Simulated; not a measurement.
# BaO3: one candidate structure, part 2 of 4

Aim: relax BaO3 from this start, anti-K3N type (P6_3/mcm, No. 193), and see where it ends.

DFT PBE, scalar-relativistic, plane waves, PAW. Earlier steps stand in the parts before.

### 3 A loose first relaxation

The input, input.yaml:

```yaml
crystal:
  lattice:
    - [5.7760838609, 0.0, 0.0]
    - [-2.8880419305, 5.002235358, 0.0]
    - [0.0, 0.0, 5.623495662]
  atoms:
    - { symbol: Ba, position: [0.0, 0.0, 0.0] }
    - { symbol: Ba, position: [0.0, 0.0, 0.5] }
    - { symbol: O, position: [0.26, 0.0, 0.25] }
    - { symbol: O, position: [0.26, 0.26, 0.75] }
    - { symbol: O, position: [0.0, 0.26, 0.25] }
    - { symbol: O, position: [0.74, 0.0, 0.75] }
    - { symbol: O, position: [0.74, 0.74, 0.25] }
    - { symbol: O, position: [0.0, 0.74, 0.75] }
basis:
  ecutwfc: 420
kpoints:
  mp_grid: { grid: [3, 3, 4] }
hamiltonian:
  xc: pbe
scf:
  occupations: { method: gaussian, width: 0.1 }
  lower_state_search: "off"
output:
  forces: true
  stress: true
  eigenvalues: true
relax:
  adjacent_minimum: "off"
  f_tol: 0.04
  max_steps: 70
  cell: { stress_tol: 0.4 }
```

Command:

```bash
$ dft run input.yaml --threads 1 --pin off --max-ram 2560MiB --backend cpu --events-out ev --progress --plain --runs-dir out
```

Log:

```text
Warning: RAYON_NUM_THREADS=1 ignored (pool sized by the plan → 1); use --threads N
Engine: dft, x86_64-unknown-linux-gnu
Pseudopotentials: kind: paw
Pseudopotential: Ba, paw, valence charge 10, recommended cutoff 420 eV (normal), Ba.paw
Pseudopotential: O, paw, valence charge 6, recommended cutoff 420 eV (normal), O.paw
Functional definition: PBE
  parameter kappa = 0.804
  parameter beta = 0.06672455060314922
  exchange = pbe_x(kappa = kappa, mu = beta*pi^2/3)
  correlation = pbe_c(beta = beta)
Crystal: 8 atoms, lattice volume = 162.482 Å³
Basis set: ecut = 420 eV, 3211 PW (Γ), exchange–correlation on 80×80×80 points (8 copies of the dense FFT grid, shifted against one another)
Bands: 36, of which v1, the nominal top of the filled ones, is band 28 counted from 1 (27 counted from 0)
Symmetry: 24 space group operations
Space group: P63/mcm (ITA 193), of the structure as read, at distance tolerance 5.5e-5 Å
k-points: 9 of 36
Non-local potential: Ba, projectors of the file, l = 0: 3, l = 1: 2, l = 2: 2, l = 3: 2
Non-local potential: O, projectors of the file, l = 0: 2, l = 1: 2, l = 2: 1
PAW form: soft (Blöchl's): semilocal exchange-correlation on the pseudo side does not see the compensation charge
PAW one-centre angular grid: Ba, 194 points (default); XC on 64 Gauss nodes
PAW one-centre angular grid: O, 110 points (default); XC on 64 Gauss nodes
Initial density: superposition of atomic densities (neutral atoms: chi_scale 0, normalization atom), corrected by the library's trained network
Initial wavefunctions: pseudopotential atomic-orbital guess
Functional: x = pbe(κ = 0.804, μ = 0.2195149727645171), c = pbe(β = 0.06672455060314922)
SCF iter   1: F=—  HF=-15281.643121 eV  |F-HF|=—  |Δ(HF+E_count)|=         —  Δρ=3.48e-2  dr2=2.03e0  ethr=1.77e-3  ⟨swp⟩=9.2  Hψ=1840  notcnv=0
preconditioner: auto → LDOS  [metal: Δε(μ)=0.078 eV  Ē_g=13.390 eV  σ=0.100 eV  W_gap=0.42  n_scr=28 (ndim 8)  ℏωp=21.8 eV  f_vac=0.336  D(μ)=9.25/eV (n_scr^D=82)  β→1.0]
SCF iter   2: F=—  HF=-15281.375056 eV  |F-HF|=—  |Δ(HF+E_count)|=   2.68e-1  Δρ=1.98e-2  dr2=5.15e-1  ethr=1.77e-3  ⟨swp⟩=3.1  Hψ=728  notcnv=0  defer=30
SCF iter   3: F=—  HF=-15281.278566 eV  |F-HF|=—  |Δ(HF+E_count)|=   9.65e-2  Δρ=1.38e-2  dr2=4.06e-1  ethr=9.20e-4  ⟨swp⟩=3.0  Hψ=592  notcnv=0  defer=30
SCF iter   4: F=—  HF=-15281.219400 eV  |F-HF|=—  |Δ(HF+E_count)|=   5.92e-2  Δρ=8.85e-3  dr2=1.54e-1  ethr=7.25e-4  ⟨swp⟩=2.0  Hψ=330  notcnv=0  defer=30
SCF iter   5: F=—  HF=-15281.183322 eV  |F-HF|=—  |Δ(HF+E_count)|=   3.61e-2  Δρ=2.32e-3  dr2=9.66e-3  ethr=2.75e-4  ⟨swp⟩=3.0  Hψ=544  notcnv=0  defer=30
SCF iter   6: F=—  HF=-15281.181057 eV  |F-HF|=—  |Δ(HF+E_count)|=   2.26e-3  Δρ=3.06e-4  dr2=2.18e-4  ethr=1.72e-5  ⟨swp⟩=2.0  Hψ=438  notcnv=0  defer=30
SCF iter   7: F=—  HF=-15281.181041 eV  |F-HF|=—  |Δ(HF+E_count)|=   1.68e-5  Δρ=5.93e-5  dr2=4.49e-6  ethr=3.90e-7  ⟨swp⟩=2.0  Hψ=552  notcnv=0  defer=30
SCF iter   8: F=—  HF=-15281.180913 eV  |F-HF|=—  |Δ(HF+E_count)|=   1.27e-4  Δρ=1.05e-5  dr2=1.72e-7  ethr=8.02e-9  ⟨swp⟩=2.0  Hψ=438  notcnv=0  defer=30
SCF iter   9: F=-15281.180913 eV  HF=-15281.180913 eV  |F-HF|=3.82e-11  |Δ(HF+E_count)|=   6.34e-8  Δρ=1.55e-6  dr2=2.94e-9  ethr=1.79e-10  ⟨swp⟩=12.8  Hψ=1880  notcnv=0
SCF 1 converged in 9 iterations: F = -15281.180913 eV  dr2 = 2.94e-9
relax step   1: F+E_penalty+E_count = -15281.18091327 eV  Δ(F+E_penalty+E_count) = +0.000e0 eV  max|allowed force component| = 2.148e0 eV/Å  Δτ_max = 0.0000 Å  P = +21.683 GPa  Ω = 162.482 Å³  (9 SCF iters, dr2 threshold 1.00e-7 eV, accepted)
Crystal: 8 atoms, lattice volume = 171.590 Å³
Basis set: ecut = 420 eV, 3367 PW (Γ), exchange–correlation on 80×80×80 points (8 copies of the dense FFT grid, shifted against one another)
Initial density: handed on by an earlier stage of this run
Initial wavefunctions: those handed on with the density
iter 1 solved again at ethr=4.12e-4 eV; its pass at ethr=3.10e-3 eV (dr2=2.31e-1 eV) is discarded
SCF iter   1: F=—  HF=-15283.312960 eV  |F-HF|=—  |Δ(HF+E_count)|=         —  Δρ=1.26e-2  dr2=2.31e-1  ethr=4.12e-4  ⟨swp⟩=1.7  Hψ=1944  notcnv=0
preconditioner: auto → LDOS  [metal: Δε(μ)=0.072 eV  Ē_g=12.308 eV  σ=0.100 eV  W_gap=0.39  n_scr=28 (ndim 8)  ℏωp=20.9 eV  f_vac=0.340  D(μ)=9.70/eV (n_scr^D=84)  β→1.0]
SCF iter   2: F=—  HF=-15283.233021 eV  |F-HF|=—  |Δ(HF+E_count)|=   7.99e-2  Δρ=5.22e-3  dr2=3.59e-2  ethr=4.12e-4  ⟨swp⟩=3.2  Hψ=540  notcnv=0
SCF iter   3: F=—  HF=-15283.235298 eV  |F-HF|=—  |Δ(HF+E_count)|=   2.28e-3  Δρ=2.77e-3  dr2=1.17e-2  ethr=6.41e-5  ⟨swp⟩=3.1  Hψ=601  notcnv=0
SCF iter   4: F=—  HF=-15283.233740 eV  |F-HF|=—  |Δ(HF+E_count)|=   1.56e-3  Δρ=1.55e-3  dr2=5.77e-3  ethr=2.09e-5  ⟨swp⟩=3.0  Hψ=636  notcnv=0
SCF iter   5: F=—  HF=-15283.232517 eV  |F-HF|=—  |Δ(HF+E_count)|=   1.22e-3  Δρ=6.73e-4  dr2=9.06e-4  ethr=1.03e-5  ⟨swp⟩=2.1  Hψ=452  notcnv=0
SCF iter   6: F=—  HF=-15283.232232 eV  |F-HF|=—  |Δ(HF+E_count)|=   2.85e-4  Δρ=2.01e-4  dr2=9.83e-5  ethr=1.62e-6  ⟨swp⟩=2.1  Hψ=562  notcnv=0
SCF iter   7: F=—  HF=-15283.232156 eV  |F-HF|=—  |Δ(HF+E_count)|=   7.64e-5  Δρ=1.59e-5  dr2=3.12e-7  ethr=1.43e-9  ⟨swp⟩=9.1  Hψ=2212  notcnv=0
SCF iter   8: F=-15283.232156 eV  HF=-15283.232156 eV  |F-HF|=1.77e-9  |Δ(HF+E_count)|=   4.91e-8  Δρ=3.27e-6  dr2=7.42e-9  ethr=5.57e-10  ⟨swp⟩=3.2  Hψ=1347  notcnv=0
SCF 2 converged in 8 iterations: F = -15283.232156 eV  dr2 = 7.42e-9
relax step   2: F+E_penalty+E_count = -15283.23215605 eV  Δ(F+E_penalty+E_count) = -2.051e0 eV  max|allowed force component| = 1.216e0 eV/Å  Δτ_max = 0.0254 Å  P = +12.117 GPa  Ω = 171.590 Å³  energy of the carried Pulay correction = -2.441e-2 eV  (8 SCF iters, dr2 threshold 8.00e-7 eV, accepted)
Crystal: 8 atoms, lattice volume = 180.560 Å³
Basis set: ecut = 420 eV, 3549 PW (Γ), exchange–correlation on 80×80×80 points (8 copies of the dense FFT grid, shifted against one another)
iter 1 solved again at ethr=5.69e-4 eV; its pass at ethr=3.10e-3 eV (dr2=3.19e-1 eV) is discarded
SCF iter   1: F=—  HF=-15284.464121 eV  |F-HF|=—  |Δ(HF+E_count)|=         —  Δρ=1.64e-2  dr2=3.20e-1  ethr=5.69e-4  ⟨swp⟩=1.7  Hψ=2055  notcnv=0
preconditioner: auto → LDOS  [metal: Δε(μ)=0.016 eV  Ē_g=11.629 eV  σ=0.100 eV  W_gap=0.09  n_scr=28 (ndim 8)  ℏωp=20.2 eV  f_vac=0.331  D(μ)=15.31/eV (n_scr^D=198)  β→1.0]
SCF iter   2: F=—  HF=-15284.394394 eV  |F-HF|=—  |Δ(HF+E_count)|=   6.97e-2  Δρ=7.36e-3  dr2=6.36e-2  ethr=5.69e-4  ⟨swp⟩=2.7  Hψ=561  notcnv=0
SCF iter   3: F=—  HF=-15284.388741 eV  |F-HF|=—  |Δ(HF+E_count)|=   5.65e-3  Δρ=5.07e-3  dr2=3.55e-2  ethr=1.14e-4  ⟨swp⟩=2.0  Hψ=416  notcnv=0
SCF iter   4: F=—  HF=-15284.382180 eV  |F-HF|=—  |Δ(HF+E_count)|=   6.56e-3  Δρ=1.72e-3  dr2=4.96e-3  ethr=6.33e-5  ⟨swp⟩=1.7  Hψ=420  notcnv=0
SCF iter   5: F=—  HF=-15284.381065 eV  |F-HF|=—  |Δ(HF+E_count)|=   1.11e-3  Δρ=4.90e-4  dr2=7.21e-4  ethr=8.85e-6  ⟨swp⟩=2.7  Hψ=608  notcnv=0
SCF iter   6: F=—  HF=-15284.381355 eV  |F-HF|=—  |Δ(HF+E_count)|=   2.90e-4  Δρ=1.83e-4  dr2=4.96e-5  ethr=1.29e-6  ⟨swp⟩=2.0  Hψ=473  notcnv=0
SCF iter   7: F=—  HF=-15284.381339 eV  |F-HF|=—  |Δ(HF+E_count)|=   1.66e-5  Δρ=5.27e-5  dr2=4.74e-6  ethr=8.86e-8  ⟨swp⟩=2.0  Hψ=574  notcnv=0
SCF iter   8: F=-15284.381338 eV  HF=-15284.381338 eV  |F-HF|=5.38e-8  |Δ(HF+E_count)|=   4.61e-7  Δρ=5.48e-6  dr2=1.93e-8  ethr=1.43e-9  ⟨swp⟩=9.4  Hψ=1892  notcnv=0
SCF 3 converged in 8 iterations: F = -15284.381338 eV  dr2 = 1.93e-8
relax step   3: F+E_penalty+E_count = -15284.38133846 eV  Δ(F+E_penalty+E_count) = -1.149e0 eV  max|allowed force component| = 5.464e-1 eV/Å  Δτ_max = 0.0345 Å  P = +5.779 GPa  Ω = 180.560 Å³  energy of the carried Pulay correction = -4.719e-2 eV  (8 SCF iters, dr2 threshold 8.00e-7 eV, accepted)
[... from here on, the SCF cycles and remarks between the steps are left out ...]
relax step   4: F+E_penalty+E_count = -15284.93011788 eV  Δ(F+E_penalty+E_count) = -5.488e-1 eV  max|allowed force component| = 2.152e-1 eV/Å  Δτ_max = 0.0341 Å  P = +2.069 GPa  Ω = 186.061 Å³  energy of the carried Pulay correction = -6.058e-2 eV  (7 SCF iters, dr2 threshold 8.00e-7 eV, accepted)
relax step   5: F+E_penalty+E_count = -15285.17941559 eV  Δ(F+E_penalty+E_count) = -2.493e-1 eV  max|allowed force component| = 1.564e-1 eV/Å  Δτ_max = 0.0699 Å  P = +0.503 GPa  Ω = 179.468 Å³  energy of the carried Pulay correction = -4.448e-2 eV  (8 SCF iters, dr2 threshold 8.00e-7 eV, accepted)
relax step   6: F+E_penalty+E_count = -15285.25522704 eV  Δ(F+E_penalty+E_count) = -7.581e-2 eV  max|allowed force component| = 6.179e-2 eV/Å  Δτ_max = 0.0742 Å  P = -0.398 GPa  Ω = 177.432 Å³  energy of the carried Pulay correction = -3.938e-2 eV  (9 SCF iters, dr2 threshold 8.00e-7 eV, accepted)
relax step   7: F+E_penalty+E_count = -15285.73624696 eV  Δ(F+E_penalty+E_count) = -4.810e-1 eV  max|allowed force component| = 5.314e-1 eV/Å  Δτ_max = 0.1552 Å  P = -1.047 GPa  Ω = 163.234 Å³  energy of the carried Pulay correction = -2.068e-3 eV  (10 SCF iters, dr2 threshold 8.00e-7 eV, accepted)
relax step   8: F+E_penalty+E_count = -15287.19887751 eV  Δ(F+E_penalty+E_count) = -1.463e0 eV  max|allowed force component| = 1.433e0 eV/Å  Δτ_max = 0.1941 Å  P = -2.646 GPa  Ω = 148.676 Å³  energy of the carried Pulay correction = +3.973e-2 eV  (10 SCF iters, dr2 threshold 8.00e-7 eV, accepted)
relax step   9: F+E_penalty+E_count = -15289.41508996 eV  Δ(F+E_penalty+E_count) = -2.216e0 eV  max|allowed force component| = 1.722e0 eV/Å  Δτ_max = 0.1949 Å  P = -6.134 GPa  Ω = 137.142 Å³  energy of the carried Pulay correction = +7.573e-2 eV  (8 SCF iters, dr2 threshold 8.00e-7 eV, accepted)
relax step  10: F+E_penalty+E_count = -15291.74954277 eV  Δ(F+E_penalty+E_count) = -2.334e0 eV  max|allowed force component| = 1.273e0 eV/Å  Δτ_max = 0.1982 Å  P = -6.603 GPa  Ω = 123.532 Å³  energy of the carried Pulay correction = +1.220e-1 eV  (6 SCF iters, dr2 threshold 8.00e-7 eV, accepted)
relax step  11: F+E_penalty+E_count = -15292.80719202 eV  Δ(F+E_penalty+E_count) = -1.058e0 eV  max|allowed force component| = 2.515e-1 eV/Å  Δτ_max = 0.1863 Å  P = +3.820 GPa  Ω = 107.631 Å³  energy of the carried Pulay correction = +1.819e-1 eV  (7 SCF iters, dr2 threshold 8.00e-7 eV, accepted)
relax step  12: F+E_penalty+E_count = -15292.65036578 eV  Δ(F+E_penalty+E_count) = +1.568e-1 eV  max|allowed force component| = 1.668e-1 eV/Å  Δτ_max = 0.2000 Å  P = -2.198 GPa  Ω = 113.346 Å³  energy of the carried Pulay correction = +1.596e-1 eV  (6 SCF iters, dr2 threshold 8.00e-7 eV, rejected (line search))
relax step  13: F+E_penalty+E_count = -15292.81729115 eV  Δ(F+E_penalty+E_count) = -1.010e-2 eV  max|allowed force component| = 3.260e-1 eV/Å  Δτ_max = 0.0976 Å  P = -0.164 GPa  Ω = 111.199 Å³  energy of the carried Pulay correction = +1.679e-1 eV  (7 SCF iters, accepted)
relax step  14: F+E_penalty+E_count = -15292.81954532 eV  Δ(F+E_penalty+E_count) = -2.254e-3 eV  max|allowed force component| = 2.805e-1 eV/Å  Δτ_max = 0.1000 Å  P = -1.719 GPa  Ω = 113.563 Å³  energy of the carried Pulay correction = +1.587e-1 eV  (5 SCF iters, dr2 threshold 8.00e-7 eV, accepted)
relax step  15: F+E_penalty+E_count = -15292.86996991 eV  Δ(F+E_penalty+E_count) = -5.042e-2 eV  max|allowed force component| = 6.165e-2 eV/Å  Δτ_max = 0.0453 Å  P = -0.123 GPa  Ω = 111.311 Å³  energy of the carried Pulay correction = +1.674e-1 eV  (5 SCF iters, dr2 threshold 8.00e-7 eV, accepted)
relax step  16: F+E_penalty+E_count = -15292.87161690 eV  Δ(F+E_penalty+E_count) = -1.647e-3 eV  max|allowed force component| = 4.138e-4 eV/Å  Δτ_max = 0.0084 Å  P = +0.076 GPa  Ω = 111.188 Å³  energy of the carried Pulay correction = +1.679e-1 eV  (4 SCF iters, dr2 threshold 2.38e-7 eV, accepted)
relax step  17: F+E_penalty+E_count = -15293.45202739 eV  Δ(F+E_penalty+E_count) = -5.804e-1 eV  max|allowed force component| = 1.104e-2 eV/Å  Δτ_max = 0.0000 Å  P = +4.430 GPa  Ω = 111.188 Å³  stress off target by 1.33e1 GPa  SCF on the basis re-selected at this cell (its energy is not comparable with the rows above)  (6 SCF iters)
relax step  18: F+E_penalty+E_count = -15293.70535618 eV  Δ(F+E_penalty+E_count) = -2.533e-1 eV  max|allowed force component| = 2.031e-3 eV/Å  Δτ_max = 0.0198 Å  P = +1.613 GPa  Ω = 114.287 Å³  energy of the carried Pulay correction = -1.735e-2 eV  (5 SCF iters, dr2 threshold 8.00e-7 eV, accepted)
relax step  19: F+E_penalty+E_count = -15293.77899936 eV  Δ(F+E_penalty+E_count) = -7.364e-2 eV  max|allowed force component| = 2.287e-3 eV/Å  Δτ_max = 0.0185 Å  P = +0.279 GPa  Ω = 115.739 Å³  energy of the carried Pulay correction = -2.860e-2 eV  (5 SCF iters, dr2 threshold 8.00e-7 eV, accepted)
relax step  20: F+E_penalty+E_count = -15293.77864767 eV  Δ(F+E_penalty+E_count) = +3.517e-4 eV  max|allowed force component| = 7.790e-4 eV/Å  Δτ_max = 0.0011 Å  P = -0.041 GPa  Ω = 116.112 Å³  energy of the carried Pulay correction = -2.967e-2 eV  (3 SCF iters, dr2 threshold 5.24e-7 eV, accepted)
relax step  21: F+E_penalty+E_count = -15293.84830556 eV  Δ(F+E_penalty+E_count) = -6.966e-2 eV  max|allowed force component| = 6.008e-4 eV/Å  Δτ_max = 0.0000 Å  P = +0.760 GPa  Ω = 116.112 Å³  stress off target by 1.95e0 GPa  SCF on the basis re-selected at this cell (its energy is not comparable with the rows above)  (5 SCF iters)
relax step  22: F+E_penalty+E_count = -15293.85029506 eV  Δ(F+E_penalty+E_count) = -1.989e-3 eV  max|allowed force component| = 2.106e-2 eV/Å  Δτ_max = 0.0084 Å  P = +0.036 GPa  Ω = 117.139 Å³  energy of the carried Pulay correction = -5.624e-3 eV  (5 SCF iters, dr2 threshold 8.00e-7 eV, accepted)
iter 1 solved again at ethr=2.43e-7 eV; its pass at ethr=3.10e-3 eV (dr2=1.36e-4 eV) is discarded
SCF iter   1: F=—  HF=-15293.856881 eV  |F-HF|=—  |Δ(HF+E_count)|=         —  Δρ=1.83e-4  dr2=4.35e-6  ethr=2.43e-7  ⟨swp⟩=2.9  Hψ=2318  notcnv=0
preconditioner: auto → LDOS  [metal: Δε(μ)=0.012 eV  Ē_g=12.501 eV  σ=0.100 eV  W_gap=0.07  n_scr=34 (ndim 8)  ℏωp=25.7 eV  f_vac=0.030  D(μ)=6.00/eV (n_scr^D=54)  β→1.0]
SCF iter   2: F=—  HF=-15293.857309 eV  |F-HF|=—  |Δ(HF+E_count)|=   4.28e-4  Δρ=3.47e-5  dr2=6.26e-7  ethr=7.77e-9  ⟨swp⟩=2.0  Hψ=565  notcnv=0
SCF iter   3: F=—  HF=-15293.857309 eV  |F-HF|=—  |Δ(HF+E_count)|=   1.58e-7  Δρ=6.59e-6  dr2=2.05e-8  ethr=1.12e-9  ⟨swp⟩=2.0  Hψ=559  notcnv=0
SCF iter   4: F=-15293.857309 eV  HF=-15293.857309 eV  |F-HF|=6.80e-10  |Δ(HF+E_count)|=   2.65e-8  Δρ=5.57e-7  dr2=8.58e-11  ethr=9.14e-12  ⟨swp⟩=6.4  Hψ=1378  notcnv=0
SCF 23 converged in 4 iterations: F = -15293.857309 eV  dr2 = 8.58e-11
relax step  23: F+E_penalty+E_count = -15293.85730920 eV  Δ(F+E_penalty+E_count) = -7.014e-3 eV  max|allowed force component| = 2.117e-2 eV/Å  Δτ_max = 0.0000 Å  P = +0.074 GPa  Ω = 117.139 Å³  stress off target by 1.25e-1 GPa  SCF on the basis re-selected at this cell (its energy is not comparable with the rows above)  (4 SCF iters)
basis re-selected at this cell: Δ(F+E_penalty+E_count) = -7.014e-3 eV, ΔP = +0.038 GPa vs the last step (what re-selecting the basis moved, of the pressure what is left beyond the Pulay correction that the steps carried, after the strain that the cell walked since its last selection, with what the two solves' SCF thresholds leave and, on support functions, any second-order correction that the steps lacked; it is no measure of the basis error at this ecutwfc). This SCF's stress stands 1.25e-1 GPa from its target on what of the cell is left free (relax.cell.stress_tol is 4.00e-1 GPa) and its largest allowed force component is 2.12e-2 eV/Å (relax.f_tol is 4.00e-2 eV/Å): within both
SCF converged after 4 iterations
Free energy (F): -15293.857309 eV
Harris-Foulkes:  -15293.857309 eV  (|F-HF|=6.80e-10)
Internal energy: -15293.827290 eV  (E = F + TS)
E sigma→0 (E₀):  -15293.842300 eV
Entropy (-TS):   -0.030019 eV (-3.752 meV/atom)
Fermi energy:    7.215397 eV
--- Per-component energies (eV) ---
  E_band       = -79.575271
  E_kinetic    = 1360.542594
  E_local      = -2451.339882  (includes V_loc(G=0)·N_el)
  E_nonlocal   = 404.188230
  E_hartree    = 855.737593
  E_xc         = -774.835248
  E_vxc        = -830.445920  (∫ρ·V_xc dr)
  E_paw        = -11390.130259  (= ΣΔE_a)
  E_vpaw       = -274.008562  (= ΣTr[D̂ρ^β])
  E_aug_tail   = 0.013239  (compensation charges beyond the density's cutoff)
  E_ewald      = -3298.003557
  E_smearing   = -0.030019  (= −TS)
  E_closure    = 0.000000  (closes the sum)
  Σ components = -15293.857309   (vs F -15293.857309, Δ=0.00e0)
--- Forces (eV/Å), atoms counted from 1 ---
  atom   1  Ba     0.00000000    -0.00000000     0.00000000
  atom   2  Ba     0.00000000     0.00000000     0.00000000
  atom   3  O      0.02117393     0.00000000     0.00000000
  atom   4  O      0.01058696     0.01833716     0.00000000
  atom   5  O     -0.01058696     0.01833716     0.00000000
  atom   6  O     -0.02117393    -0.00000000     0.00000000
  atom   7  O     -0.01058696    -0.01833716     0.00000000
  atom   8  O      0.01058696    -0.01833716     0.00000000
  max |Σ_I F_I| component: 3.47e-17 eV/Å
--- Stress (GPa, compression-positive) ---
        0.048301       0.000000       0.000000
        0.000000       0.048301       0.000000
        0.000000       0.000000       0.125343
  P = ⅓ Tr σ = 0.0740 GPa (0.740 kbar)
--- Band table (eV; the first three rows and the last of 9) ---
  k-point 0: bands = ["-17.9460", "-17.7607", "-11.7441", "-11.3137", "-8.1096", "-8.1096", "-8.0963", "-8.0963", "-3.0023", "-3.0023", "-2.9271", "-2.7947", "-2.7484", "-2.7484", "1.4736", "1.5513", "3.0909", "3.0909", "3.4814", "4.0248", "4.0248", "4.8881", "5.9394", "5.9394", "6.5918", "6.5918", "7.8532", "8.3540", "9.3650", "9.3650", "9.4052", "9.4052", "10.9739", "13.4045", "13.9330", "13.9330"]
  k-point 1: bands = ["-17.9201", "-17.7892", "-11.6803", "-11.3760", "-8.1076", "-8.1076", "-8.0982", "-8.0982", "-2.9683", "-2.9683", "-2.9127", "-2.8193", "-2.7890", "-2.7890", "1.4848", "1.5396", "3.2221", "3.2221", "3.6634", "3.8803", "3.8803", "4.6501", "6.0304", "6.0304", "6.4894", "6.4894", "7.9515", "8.3019", "9.3707", "9.3707", "9.3989", "9.3989", "11.2333", "12.8889", "14.1176", "14.1176"]
  k-point 2: bands = ["-17.8559", "-17.8559", "-11.5274", "-11.5274", "-8.1028", "-8.1028", "-8.1028", "-8.1028", "-2.8819", "-2.8819", "-2.8819", "-2.8819", "-2.8711", "-2.8711", "1.5124", "1.5124", "3.5450", "3.5450", "3.5450", "3.5450", "4.1296", "4.1296", "6.2536", "6.2536", "6.2536", "6.2536", "8.1501", "8.1501", "9.3842", "9.3842", "9.3842", "9.3842", "11.9502", "11.9502", "14.5384", "14.5384"]
  k-point 8: bands = ["-17.7482", "-17.7482", "-10.1951", "-10.1951", "-10.1951", "-10.1951", "-8.3534", "-8.3534", "-3.0843", "-3.0843", "-3.0843", "-3.0843", "-2.9830", "-2.9830", "4.0513", "4.0513", "4.0513", "4.0513", "4.6813", "4.6813", "5.1991", "5.1991", "5.1991", "5.1991", "6.5775", "6.5775", "7.1613", "7.1613", "7.1613", "7.1613", "8.2613", "8.2613", "13.9851", "13.9851", "13.9851", "13.9851"]
--- Relaxed structure (20 steps of the walk, 19 accepted, 3 SCFs on fresh bases) ---
  F+E_penalty+E_count = -15293.85730920 eV   max|allowed force component| = 2.117e-2 eV/Å   (the final SCF, on the basis selected at the relaxed cell)
  cell:  # Å, volume = 117.1394 Å³
    - [4.205827476267476, 2.1019691961751752e-11, 0.0]
    - [-2.102913738151942, 3.6423534383717184, 0.0]
    - [0.0, 0.0, 7.646617609474858]
  atoms:
    - { symbol: Ba, position: [2.781725654050878e-18, 2.1565981694575183e-18, 2.769487869542619e-34] }
    - { symbol: Ba, position: [2.7817256540508783e-18, 2.1565981694575183e-18, 0.5] }
    - { symbol: O, position: [0.46011827046855514, 6.4509935583067555e-18, 0.25] }
    - { symbol: O, position: [0.46011827046855525, 0.4601182704685553, 0.7499999999999999] }
    - { symbol: O, position: [-5.551115123125783e-17, 0.4601182704685552, 0.25] }
    - { symbol: O, position: [0.5398817295314448, -2.1377972191833395e-18, 0.7499999999999999] }
    - { symbol: O, position: [0.5398817295314446, 0.5398817295314448, 0.25] }
    - { symbol: O, position: [-2.220446049250313e-16, 0.5398817295314446, 0.7499999999999999] }
```

Wall time 47 s (1 thread of Intel Xeon 6975P-C (Granite Rapids), shared host); peak memory 0.47 GiB.

Relaxation path:

```csv
step,E - E(step 1) (eV/cell),largest force component (eV/Å),pressure (GPa),volume (Å³)
1,0.0000,2.1479,21.68,162.48
2,-2.0512,1.2158,12.12,171.59
3,-3.2004,0.5464,5.78,180.56
4,-3.7492,0.2152,2.07,186.06
5,-3.9985,0.1564,0.50,179.47
6,-4.0743,0.0618,-0.40,177.43
7,-4.5553,0.5314,-1.05,163.23
8,-6.0180,1.4331,-2.65,148.68
9,-8.2342,1.7220,-6.13,137.14
10,-10.5686,1.2734,-6.60,123.53
11,-11.6263,0.2515,3.82,107.63
12,-11.4695,0.1668,-2.20,113.35
13,-11.6364,0.3260,-0.16,111.20
14,-11.6386,0.2806,-1.72,113.56
15,-11.6891,0.0617,-0.12,111.31
16,-11.6907,0.0004,0.08,111.19
17,-12.2711,0.0110,4.43,111.19
18,-12.5244,0.0020,1.61,114.29
19,-12.5981,0.0023,0.28,115.74
20,-12.5977,0.0008,-0.04,116.11
21,-12.6674,0.0006,0.76,116.11
22,-12.6694,0.0211,0.04,117.14
23,-12.6764,0.0212,0.07,117.14
```

Step 1 is the start. Steps 17, 21, 23 each repeat the geometry before them on a plane-wave basis chosen anew, so the energy can jump there without any move. Step 12 was tried and not accepted.

|  | before | after | change |
| --- | --- | --- | --- |
| a (Å) | 5.776 | 4.206 | -27.2 % |
| b (Å) | 5.776 | 4.206 | -27.2 % |
| c (Å) | 5.623 | 7.647 | +36.0 % |
| volume (Å³/atom) | 20.31 | 14.64 | -27.9 % |
| shortest distance (Å) | 2.057 | 2.123 | +3.2 % |
| space group (0.01 Å) | P6_3/mcm | P6_3/mcm | same |

Forces and stress were held to the start's 24 operations: a distortion of lower symmetry was not tested.

[end of part 2 of 4]
